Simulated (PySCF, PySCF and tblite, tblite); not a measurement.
# C₆H₁₁Cl: conformers and averaged spectra, part 2 of 4

PySCF and tblite. Atoms count from 0.

### Step 9. Averages: properties at PBE0/pcSseg-1

Job settings and geometry (Å):

```
{"job": {"study": "conf", "smiles": "ClC1CCCCC1", "search": {"seed": 1762, "n_embed": 90, "ff_keep": 14, "window": 4.0, "nmax": 5, "temps": [200, 250, 298.15, 350, 400], "t_ref": 298.15, "order": 0.002, "geom": true}, "level": {"nmr": {"xc": "PBE0", "basis": "pcSseg-1"}, "sp": {"xc": "PBE0", "basis": "def2-TZVP"}}, "kind": "conf"}, "charge": 0, "multiplicity": 1}
Cl    -2.999213     0.805054    -0.334266
C     -1.369271     0.295093     0.238585
C     -0.361690     1.407548     0.003932
C      1.030147     0.976710     0.461041
C      1.461525    -0.323102    -0.210007
C      0.434463    -1.427793     0.014957
C     -0.957797    -0.998927    -0.442590
H     -1.487037     0.123471     1.320543
H     -0.349298     1.641965    -1.074643
H     -0.687215     2.321042     0.524776
H      1.027500     0.838028     1.557396
H      1.754504     1.780620     0.254221
H      1.575971    -0.149992    -1.295259
H      2.450404    -0.636901     0.161149
H      0.731524    -2.348915    -0.511316
H      0.402721    -1.682948     1.089718
H     -0.962457    -0.832796    -1.533834
H     -1.703539    -1.781840    -0.236058
```

What it wrote:

```text
conformer  sym    E(xTB)   E(DFT)   G(298.15 K)  weight  dipole/D
    1     Cs      0.000    0.000    0.000   0.6911    2.419
    2     Cs      0.497    0.371    0.477   0.3089    2.098

mean shielding (ppm) by class
class atoms           200 K      250 K   298.15 K      350 K      400 K
  0 Cl 0            767.344    769.005    770.095    770.935    771.538
  1 C  1            120.363    120.339    120.323     120.31    120.301
  2 C  2,6          145.589    145.698     145.77    145.825    145.865
  3 C  3,5          157.472    157.704    157.856    157.973    158.057
  4 C  4            157.101    157.067    157.045    157.028    157.016
  5 H  7               27.7     27.675     27.659     27.646     27.637
  6 H  8,16          29.846     29.829     29.817     29.809     29.802
  7 H  9,17          29.437     29.453     29.464     29.472     29.478
  8 H  10,15         30.071     30.067     30.065     30.063     30.062
  9 H  11,14         29.549      29.54     29.534     29.529     29.525
 10 H  12            30.091     30.072      30.06      30.05     30.044
 11 H  13            29.915     29.927     29.935     29.942     29.946
```

It took 87 s on 1 thread of Arm Neoverse V2, shared host. This counts the runs that the step sums up.

The search (ETKDG and KDG, MMFF94s, GFN2-xTB) embedded 90 structures, kept 5 distinct ones after the force field and 5 after xTB; 2 were carried on (window 4.0 kcal/mol at the search's own energies). Energies: PBE0/def2-TZVP with D3(BJ).

The conformers at 298 K:

| no. | group | mirror pair | ΔE xTB | ΔE DFT | ΔG | weight (%) | μ (D) | A, B, C (GHz) |
| --- | --- | --- | --- | --- | --- | --- | --- | --- |
| 1 | Cs | no | 0.00 | 0.00 | 0.00 | 69.1 | 2.42 | 4.31, 1.40, 1.13 |
| 2 | Cs | no | 0.50 | 0.37 | 0.48 | 30.9 | 2.10 | 3.22, 1.78, 1.52 |

Energies in kcal/mol. ΔG holds xTB vibrations and rotation, symmetry numbers and mirror pairs.

Weights (%) by temperature:

| no. | 200 K | 250 K | 298 K | 350 K | 400 K |
| --- | --- | --- | --- | --- | --- |
| 1 | 74.6 | 71.3 | 69.1 | 67.4 | 66.2 |
| 2 | 25.4 | 28.7 | 30.9 | 32.6 | 33.8 |

Other ways of weighting, at the same temperature:

| scheme | 1 | 2 | mean μ (D) |
| --- | --- | --- | --- |
| DFT free energy | 69 | 31 | 2.32 |
| DFT energy, symmetry counted | 65 | 35 | 2.31 |
| DFT energy alone | 65 | 35 | 2.31 |
| xTB energy, symmetry counted | 70 | 30 | 2.32 |
| xTB free energy | 73 | 27 | 2.33 |
| lowest conformer only | 100 | 0 | 2.42 |
| equal weights | 50 | 50 | 2.26 |

Shifts against references run at the same level (13C TMS 184.4, 1H TMS 31.27, 35Cl HCl 943 ppm of shielding), by class of atoms, at 298 K:

| atoms | environment | no. 1 | no. 2 | average |
| --- | --- | --- | --- | --- |
| C1 | sp3 CH bonded to Cl | 63.9 | 64.6 | 64.1 |
| C2, C6 | sp3 CH2 in a ring | 39.7 | 36.4 | 38.6 |
| C4 | sp3 CH2 in a ring | 27.0 | 28.1 | 27.4 |
| C3, C5 | sp3 CH2 in a ring | 28.7 | 21.7 | 26.6 |
| H7 | hydrogen on an sp3 CH bonded to Cl | 3.38 | 4.13 | 3.61 |
| H9, H17 | hydrogen on an sp3 CH2 in a ring | 1.96 | 1.46 | 1.80 |
| H11, H14 | hydrogen on an sp3 CH2 in a ring | 1.64 | 1.93 | 1.73 |
| H8, H16 | hydrogen on an sp3 CH2 in a ring | 1.29 | 1.81 | 1.45 |
| H13 | hydrogen on an sp3 CH2 in a ring | 1.45 | 1.07 | 1.33 |
| H12 | hydrogen on an sp3 CH2 in a ring | 1.03 | 1.60 | 1.21 |
| H10, H15 | hydrogen on an sp3 CH2 in a ring | 1.17 | 1.27 | 1.20 |
| Cl0 | chlorine bonded to C | 189 | 139 | 173 |

Effective distances for nuclear Overhauser effects, ⟨r⁻⁶⟩^(−1/6) over all pairs of two classes (Å): H12···H13 1.77; H8···H9 1.98; H10···H11 1.98; H7···H9 2.46; H10···H13 2.48; H11···H12 2.48; H11···H13 2.62; H8···H11 2.77.

### Step 10. Shieldings, conformer 1: PBE0/pcSseg-1 in cyclohexane

Job settings and geometry (Å):

```
{"job": {"xc": "PBE0", "basis": "pcSseg-1", "solvent": "cyclohexane", "kind": "nmr", "pop": false}, "charge": 0, "multiplicity": 1}
Cl    -2.999213     0.805054    -0.334266
C     -1.369271     0.295093     0.238585
C     -0.361690     1.407548     0.003932
C      1.030147     0.976710     0.461041
C      1.461525    -0.323102    -0.210007
C      0.434463    -1.427793     0.014957
C     -0.957797    -0.998927    -0.442590
H     -1.487037     0.123471     1.320543
H     -0.349298     1.641965    -1.074643
H     -0.687215     2.321042     0.524776
H      1.027500     0.838028     1.557396
H      1.754504     1.780620     0.254221
H      1.575971    -0.149992    -1.295259
H      2.450404    -0.636901     0.161149
H      0.731524    -2.348915    -0.511316
H      0.402721    -1.682948     1.089718
H     -0.962457    -0.832796    -1.533834
H     -1.703539    -1.781840    -0.236058
```

What it wrote:

```text
coarse grid: 14960 points
cycle   1  E = -694.9130956509  dE =  6.770e-01  |g| = 3.732e-01  |ddm| = 3.659e+00
cycle   2  E = -694.9098708528  dE =  3.225e-03  |g| = 4.122e-01  |ddm| = 7.068e-01
cycle   3  E = -694.9516268725  dE = -4.176e-02  |g| = 4.069e-02  |ddm| = 3.574e-01
cycle   4  E = -694.9519742182  dE = -3.473e-04  |g| = 1.587e-02  |ddm| = 6.301e-02
cycle   5  E = -694.9520250716  dE = -5.085e-05  |g| = 3.452e-03  |ddm| = 1.975e-02
cycle   6  E = -694.9520270958  dE = -2.024e-06  |g| = 1.438e-03  |ddm| = 4.102e-03
final grid: 138088 points
cycle   7  E = -694.9949104144  dE = -4.693e-05  |g| = 7.797e-03  |ddm| = 2.764e-02
cycle   8  E = -694.9949030175  dE =  7.397e-06  |g| = 9.376e-03  |ddm| = 1.448e-02
cycle   9  E = -694.9949250638  dE = -2.205e-05  |g| = 9.833e-04  |ddm| = 8.482e-03
cycle  10  E = -694.9949252435  dE = -1.797e-07  |g| = 2.522e-04  |ddm| = 1.291e-03
cycle  11  E = -694.9949252579  dE = -1.437e-08  |g| = 6.262e-05  |ddm| = 2.671e-04
cycle  12  E = -694.9949252588  dE = -8.890e-10  |g| = 1.703e-05  |ddm| = 7.166e-05
converged SCF energy = -694.9949252588

GIAO shielding tensors (ppm)
atom      isotropic    diamagn.    paramagn.     s11        s22        s33       span
  0 Cl     764.633    1146.021    -381.388    555.519    665.852   1072.528    517.009
  1 C      119.666     244.367    -124.702     86.969    115.268    156.760     69.791
  2 C      144.854     246.283    -101.429    132.490    140.805    161.268     28.777
  3 C      155.864     246.148     -90.284    150.704    154.612    162.275     11.571
  4 C      157.585     246.236     -88.651    153.461    157.424    161.871      8.410
  5 C      155.863     246.148     -90.284    150.702    154.612    162.276     11.573
  6 C      144.853     246.284    -101.431    132.480    140.827    161.253     28.773
  7 H       27.760      29.650      -1.890     22.972     29.153     31.154      8.182
  8 H       29.950      29.778       0.172     26.206     29.767     33.878      7.672
  9 H       29.295      29.232       0.063     24.146     29.035     34.704     10.558
 10 H       30.046      30.017       0.028     26.091     28.210     35.836      9.745
 11 H       29.587      28.876       0.710     24.426     27.440     36.894     12.468
 12 H       30.202      29.875       0.328     26.709     27.879     36.020      9.312
 13 H       29.800      28.933       0.867     25.009     27.365     37.026     12.017
 14 H       29.587      28.877       0.710     24.427     27.439     36.895     12.468
 15 H       30.046      30.019       0.027     26.094     28.210     35.835      9.741
 16 H       29.950      29.777       0.173     26.204     29.767     33.878      7.674
 17 H       29.295      29.232       0.063     24.144     29.037     34.703     10.559
```

Wall time 21 s (1 thread of Arm Neoverse V2, shared host); peak memory 0.99 GiB.

Key values: HOMO -8.22 eV, LUMO 0.82 eV; dipole 2.78 D.

### Step 11. Single-point energy, conformer 1: PBE0/def2-TZVP in cyclohexane

Changed since step 10:

```diff
@@ -1,2 +1,2 @@
-{"job": {"xc": "PBE0", "basis": "pcSseg-1", "solvent": "cyclohexane", "kind": "nmr", "pop": false}, "charge": 0, "multiplicity": 1}
+{"job": {"xc": "PBE0", "basis": "def2-TZVP", "solvent": "cyclohexane", "kind": "sp"}, "charge": 0, "multiplicity": 1}
 Cl    -2.999213     0.805054    -0.334266
```

What it wrote:

```text
coarse grid: 14960 points
cycle   1  E = -695.1109745425  dE =  6.638e-01  |g| = 3.954e-01  |ddm| = 2.968e+00
cycle   2  E = -695.1052142967  dE =  5.760e-03  |g| = 4.409e-01  |ddm| = 9.003e-01
cycle   3  E = -695.1526195568  dE = -4.741e-02  |g| = 4.857e-02  |ddm| = 4.258e-01
cycle   4  E = -695.1530966206  dE = -4.771e-04  |g| = 2.279e-02  |ddm| = 9.901e-02
cycle   5  E = -695.1532024438  dE = -1.058e-04  |g| = 5.353e-03  |ddm| = 3.236e-02
cycle   6  E = -695.1532074734  dE = -5.030e-06  |g| = 2.314e-03  |ddm| = 5.994e-03
final grid: 138088 points
cycle   7  E = -695.1401694690  dE = -9.156e-05  |g| = 7.579e-03  |ddm| = 8.243e-02
cycle   8  E = -695.1401647327  dE =  4.736e-06  |g| = 8.566e-03  |ddm| = 1.464e-02
cycle   9  E = -695.1401825174  dE = -1.778e-05  |g| = 1.013e-03  |ddm| = 7.158e-03
cycle  10  E = -695.1401827322  dE = -2.147e-07  |g| = 2.504e-04  |ddm| = 1.419e-03
cycle  11  E = -695.1401827437  dE = -1.154e-08  |g| = 1.035e-04  |ddm| = 3.629e-04
cycle  12  E = -695.1401827462  dE = -2.506e-09  |g| = 2.130e-05  |ddm| = 9.465e-05
cycle  13  E = -695.1401827463  dE = -1.064e-10  |g| = 2.547e-06  |ddm| = 2.413e-05
converged SCF energy = -695.1401827463
```

Wall time 23 s (1 thread of Arm Neoverse V2, shared host); peak memory 1.1 GiB.

This run: HOMO -8.13 eV, LUMO 0.73 eV; dipole 2.73 D.

### Step 12. Shieldings, conformer 2: PBE0/pcSseg-1 in cyclohexane

Job settings and geometry (Å):

```
{"job": {"xc": "PBE0", "basis": "pcSseg-1", "solvent": "cyclohexane", "kind": "nmr", "pop": false}, "charge": 0, "multiplicity": 1}
Cl     1.733868     0.424914    -1.867316
C      1.380118     0.469342    -0.087522
C      1.061095    -0.934303     0.405484
C     -0.273699    -1.444956    -0.124659
C     -1.405478    -0.468087     0.180823
C     -1.094153     0.929273    -0.347348
C      0.240260     1.440218     0.183298
H      2.313189     0.834249     0.363558
H      1.882925    -1.617123     0.140919
H      1.027882    -0.886803     1.509689
H     -0.490551    -2.436514     0.303450
H     -0.191285    -1.583117    -1.215918
H     -2.352537    -0.835506    -0.246141
H     -1.557652    -0.417913     1.275111
H     -1.050379     0.905143    -1.449295
H     -1.897194     1.633901    -0.078750
H      0.485143     2.427572    -0.237223
H      0.179689     1.566028     1.280185
```

What it wrote:

```text
coarse grid: 14960 points
cycle   1  E = -694.9102541950  dE =  6.741e-01  |g| = 3.850e-01  |ddm| = 3.638e+00
cycle   2  E = -694.9044609573  dE =  5.793e-03  |g| = 4.359e-01  |ddm| = 7.550e-01
cycle   3  E = -694.9516156232  dE = -4.715e-02  |g| = 3.838e-02  |ddm| = 3.889e-01
cycle   4  E = -694.9519231164  dE = -3.075e-04  |g| = 1.292e-02  |ddm| = 5.542e-02
cycle   5  E = -694.9519569038  dE = -3.379e-05  |g| = 3.430e-03  |ddm| = 1.721e-02
cycle   6  E = -694.9519591290  dE = -2.225e-06  |g| = 1.016e-03  |ddm| = 3.872e-03
final grid: 138088 points
cycle   7  E = -694.9943922618  dE = -4.723e-05  |g| = 8.122e-03  |ddm| = 2.862e-02
cycle   8  E = -694.9943833743  dE =  8.888e-06  |g| = 9.970e-03  |ddm| = 1.539e-02
cycle   9  E = -694.9944082002  dE = -2.483e-05  |g| = 9.775e-04  |ddm| = 9.044e-03
cycle  10  E = -694.9944083730  dE = -1.729e-07  |g| = 2.616e-04  |ddm| = 1.255e-03
cycle  11  E = -694.9944083889  dE = -1.588e-08  |g| = 5.986e-05  |ddm| = 2.680e-04
cycle  12  E = -694.9944083897  dE = -8.276e-10  |g| = 1.448e-05  |ddm| = 6.609e-05
converged SCF energy = -694.9944083897

GIAO shielding tensors (ppm)
atom      isotropic    diamagn.    paramagn.     s11        s22        s33       span
  0 Cl     814.215    1147.255    -333.040    570.241    806.371   1066.032    495.791
  1 C      118.807     246.330    -127.522     83.492    112.298    160.633     77.141
  2 C      148.186     246.073     -97.888    136.772    146.843    160.942     24.169
  3 C      162.718     245.354     -82.636    155.107    161.452    171.594     16.487
  4 C      156.582     245.604     -89.021    152.990    157.304    159.453      6.463
  5 C      162.720     245.359     -82.638    155.099    161.466    171.596     16.497
  6 C      148.178     246.079     -97.900    136.785    146.822    160.928     24.143
  7 H       27.011      29.747      -2.735     22.183     25.971     32.880     10.697
  8 H       29.447      29.156       0.290     24.929     27.755     35.656     10.726
  9 H       29.718      29.870      -0.152     25.996     27.255     35.903      9.907
 10 H       29.949      28.708       1.241     24.739     27.537     37.572     12.833
 11 H       29.396      29.163       0.233     25.450     29.011     33.727      8.277
 12 H       29.658      28.634       1.024     24.919     27.290     36.765     11.846
 13 H       30.152      29.727       0.425     26.103     28.128     36.226     10.123
 14 H       29.395      29.162       0.233     25.447     29.016     33.722      8.275
 15 H       29.949      28.707       1.242     24.738     27.536     37.572     12.834
 16 H       29.446      29.156       0.290     24.928     27.754     35.656     10.728
 17 H       29.718      29.871      -0.152     25.998     27.254     35.902      9.904
```

Wall time 21 s (1 thread of Arm Neoverse V2, shared host); peak memory 1.1 GiB.

In short: HOMO -8.15 eV, LUMO 1.01 eV; dipole 2.49 D.

### Step 13. Single-point energy, conformer 2: PBE0/def2-TZVP in cyclohexane

Changed since step 12:

```diff
@@ -1,2 +1,2 @@
-{"job": {"xc": "PBE0", "basis": "pcSseg-1", "solvent": "cyclohexane", "kind": "nmr", "pop": false}, "charge": 0, "multiplicity": 1}
+{"job": {"xc": "PBE0", "basis": "def2-TZVP", "solvent": "cyclohexane", "kind": "sp"}, "charge": 0, "multiplicity": 1}
 Cl     1.733868     0.424914    -1.867316
```

What it wrote:

```text
coarse grid: 14960 points
cycle   1  E = -695.1067565920  dE =  6.618e-01  |g| = 4.083e-01  |ddm| = 3.036e+00
cycle   2  E = -695.0972169212  dE =  9.540e-03  |g| = 4.697e-01  |ddm| = 8.746e-01
cycle   3  E = -695.1515972912  dE = -5.438e-02  |g| = 4.593e-02  |ddm| = 4.574e-01
cycle   4  E = -695.1520170259  dE = -4.197e-04  |g| = 1.970e-02  |ddm| = 7.355e-02
cycle   5  E = -695.1520937723  dE = -7.675e-05  |g| = 6.211e-03  |ddm| = 2.358e-02
cycle   6  E = -695.1521015339  dE = -7.762e-06  |g| = 2.088e-03  |ddm| = 6.175e-03
final grid: 138088 points
cycle   7  E = -695.1388138365  dE = -9.383e-05  |g| = 7.715e-03  |ddm| = 7.998e-02
cycle   8  E = -695.1388082004  dE =  5.636e-06  |g| = 8.904e-03  |ddm| = 1.461e-02
cycle   9  E = -695.1388274895  dE = -1.929e-05  |g| = 1.016e-03  |ddm| = 8.052e-03
cycle  10  E = -695.1388276999  dE = -2.104e-07  |g| = 2.694e-04  |ddm| = 1.287e-03
cycle  11  E = -695.1388277137  dE = -1.379e-08  |g| = 1.119e-04  |ddm| = 2.961e-04
cycle  12  E = -695.1388277168  dE = -3.046e-09  |g| = 1.533e-05  |ddm| = 9.981e-05
cycle  13  E = -695.1388277168  dE = -5.798e-11  |g| = 2.517e-06  |ddm| = 1.820e-05
converged SCF energy = -695.1388277168
```

It took 25 s on 1 thread of Arm Neoverse V2, shared host; peak memory 1.1 GiB.

Key values: HOMO -8.07 eV, LUMO 0.97 eV; dipole 2.41 D.

### Step 14. Boltzmann average: properties at PBE0/pcSseg-1 in cyclohexane

Changed since step 9:

```diff
@@ -1,2 +1,2 @@
-{"job": {"study": "conf", "smiles": "ClC1CCCCC1", "search": {"seed": 1762, "n_embed": 90, "ff_keep": 14, "window": 4.0, "nmax": 5, "temps": [200, 250, 298.15, 350, 400], "t_ref": 298.15, "order": 0.002, "geom": true}, "level": {"nmr": {"xc": "PBE0", "basis": "pcSseg-1"}, "sp": {"xc": "PBE0", "basis": "def2-TZVP"}}, "kind": "conf"}, "charge": 0, "multiplicity": 1}
+{"job": {"study": "conf", "smiles": "ClC1CCCCC1", "search": {"seed": 1762, "n_embed": 90, "ff_keep": 14, "window": 4.0, "nmax": 5, "temps": [200, 250, 298.15, 350, 400], "t_ref": 298.15, "order": 0.002, "geom": true}, "level": {"nmr": {"xc": "PBE0", "basis": "pcSseg-1", "solvent": "cyclohexane"}, "sp": {"xc": "PBE0", "basis": "def2-TZVP", "solvent": "cyclohexane"}}, "kind": "conf"}, "charge": 0, "multiplicity": 1}
 Cl    -2.999213     0.805054    -0.334266
```

What it wrote:

```text
conformer  sym    E(xTB)   E(DFT)   G(298.15 K)  weight  dipole/D
    1     Cs      0.000    0.000    0.000   0.7372    2.731
    2     Cs      0.497    0.505    0.611   0.2628    2.410

mean shielding (ppm) by class
class atoms           200 K      250 K   298.15 K      350 K      400 K
  0 Cl 0            774.323    776.294    777.664    778.759    779.565
  1 C  1            119.498    119.464     119.44    119.421    119.407
  2 C  2,6          145.504    145.637    145.729    145.802    145.856
  3 C  3,5          157.203    157.476    157.665    157.817    157.928
  4 C  4            157.389    157.349    157.322      157.3    157.283
  5 H  7             27.613     27.584     27.563     27.546     27.534
  6 H  8,16          29.852     29.832     29.818     29.806     29.798
  7 H  9,17          29.377     29.394     29.406     29.415     29.422
  8 H  10,15         30.027     30.023      30.02     30.018     30.017
  9 H  11,14         29.549     29.542     29.537     29.532     29.529
 10 H  12            30.096     30.074     30.059     30.047     30.038
 11 H  13            29.869     29.883     29.892       29.9     29.906
```

Run time: 90 s. Hardware: 1 thread of Arm Neoverse V2, shared host. This counts the runs that the step sums up.

Against the first level, at 298 K (shieldings, ppm; largest changes first):

| atoms | PBE0/pcSseg-1 | PBE0/pcSseg-1 in cyclohexane | change |
| --- | --- | --- | --- |
| Cl0 | 770 | 778 | +8 |
| C1 | 120.3 | 119.4 | -0.9 |
| C4 | 157.0 | 157.3 | +0.3 |
| C3, C5 | 157.9 | 157.7 | -0.2 |
| H7 | 27.66 | 27.56 | -0.10 |
| H9, H17 | 29.46 | 29.41 | -0.06 |
| H10, H15 | 30.07 | 30.02 | -0.05 |
| H13 | 29.93 | 29.89 | -0.04 |
| C2, C6 | 145.8 | 145.7 | -0.0 |
| H11, H14 | 29.53 | 29.54 | +0.00 |

Weights: from PBE0/def2-TZVP energies 1: 69 %, 2: 31 %; from PBE0/def2-TZVP in cyclohexane energies 1: 74 %, 2: 26 % (with a dispersion term where the level has one and the same thermal terms, so they don't follow from the SCF energies alone). Times: 87 s and 90 s.

### Step 15. Shieldings, conformer 1: PBE0/pcSseg-1 in chloroform

Job settings and geometry (Å):

```
{"job": {"xc": "PBE0", "basis": "pcSseg-1", "solvent": "chloroform", "kind": "nmr", "pop": false}, "charge": 0, "multiplicity": 1}
Cl    -2.999213     0.805054    -0.334266
C     -1.369271     0.295093     0.238585
C     -0.361690     1.407548     0.003932
C      1.030147     0.976710     0.461041
C      1.461525    -0.323102    -0.210007
C      0.434463    -1.427793     0.014957
C     -0.957797    -0.998927    -0.442590
H     -1.487037     0.123471     1.320543
H     -0.349298     1.641965    -1.074643
H     -0.687215     2.321042     0.524776
H      1.027500     0.838028     1.557396
H      1.754504     1.780620     0.254221
H      1.575971    -0.149992    -1.295259
H      2.450404    -0.636901     0.161149
H      0.731524    -2.348915    -0.511316
H      0.402721    -1.682948     1.089718
H     -0.962457    -0.832796    -1.533834
H     -1.703539    -1.781840    -0.236058
```

What it wrote:

```text
coarse grid: 14960 points
cycle   1  E = -694.9150900016  dE =  6.752e-01  |g| = 3.716e-01  |ddm| = 3.658e+00
cycle   2  E = -694.9120829127  dE =  3.007e-03  |g| = 4.082e-01  |ddm| = 6.928e-01
cycle   3  E = -694.9530886206  dE = -4.101e-02  |g| = 3.932e-02  |ddm| = 3.504e-01
cycle   4  E = -694.9534097747  dE = -3.212e-04  |g| = 1.545e-02  |ddm| = 5.842e-02
cycle   5  E = -694.9534573080  dE = -4.753e-05  |g| = 3.241e-03  |ddm| = 1.871e-02
cycle   6  E = -694.9534591007  dE = -1.793e-06  |g| = 1.322e-03  |ddm| = 3.696e-03
final grid: 138088 points
cycle   7  E = -694.9963353184  dE = -4.673e-05  |g| = 7.860e-03  |ddm| = 2.752e-02
cycle   8  E = -694.9963279693  dE =  7.349e-06  |g| = 9.416e-03  |ddm| = 1.464e-02
cycle   9  E = -694.9963503158  dE = -2.235e-05  |g| = 9.346e-04  |ddm| = 8.423e-03
cycle  10  E = -694.9963504733  dE = -1.575e-07  |g| = 2.385e-04  |ddm| = 1.168e-03
cycle  11  E = -694.9963504860  dE = -1.271e-08  |g| = 6.098e-05  |ddm| = 2.464e-04
cycle  12  E = -694.9963504869  dE = -8.401e-10  |g| = 1.644e-05  |ddm| = 6.843e-05
converged SCF energy = -694.9963504869

GIAO shielding tensors (ppm)
atom      isotropic    diamagn.    paramagn.     s11        s22        s33       span
  0 Cl     772.142    1146.170    -374.028    565.210    675.864   1075.352    510.142
  1 C      118.972     244.629    -125.657     85.025    114.588    157.303     72.278
  2 C      144.913     246.340    -101.428    132.318    140.855    161.565     29.246
  3 C      156.015     246.116     -90.101    150.541    154.890    162.615     12.074
  4 C      157.771     246.286     -88.516    153.644    157.659    162.009      8.364
  5 C      156.015     246.115     -90.100    150.539    154.890    162.616     12.077
  6 C      144.911     246.343    -101.432    132.308    140.875    161.550     29.242
  7 H       27.641      29.609      -1.969     22.870     29.016     31.037      8.167
  8 H       29.932      29.781       0.151     26.191     29.756     33.849      7.659
  9 H       29.288      29.218       0.070     24.138     29.031     34.694     10.556
 10 H       29.995      29.972       0.023     26.026     28.155     35.804      9.778
 11 H       29.565      28.833       0.732     24.386     27.413     36.897     12.512
 12 H       30.178      29.863       0.315     26.684     27.850     36.000      9.316
 13 H       29.787      28.910       0.877     24.988     27.337     37.035     12.046
 14 H       29.566      28.834       0.732     24.387     27.413     36.898     12.511
 15 H       29.995      29.974       0.022     26.029     28.155     35.802      9.773
 16 H       29.932      29.780       0.151     26.189     29.756     33.850      7.661
 17 H       29.288      29.218       0.070     24.137     29.033     34.694     10.557
```

Run time: 21 s. Hardware: 1 thread of Arm Neoverse V2, shared host; peak memory 1.1 GiB.

In short: HOMO -8.25 eV, LUMO 0.84 eV; dipole 3.01 D.

(Continued in part 3 of 4.)
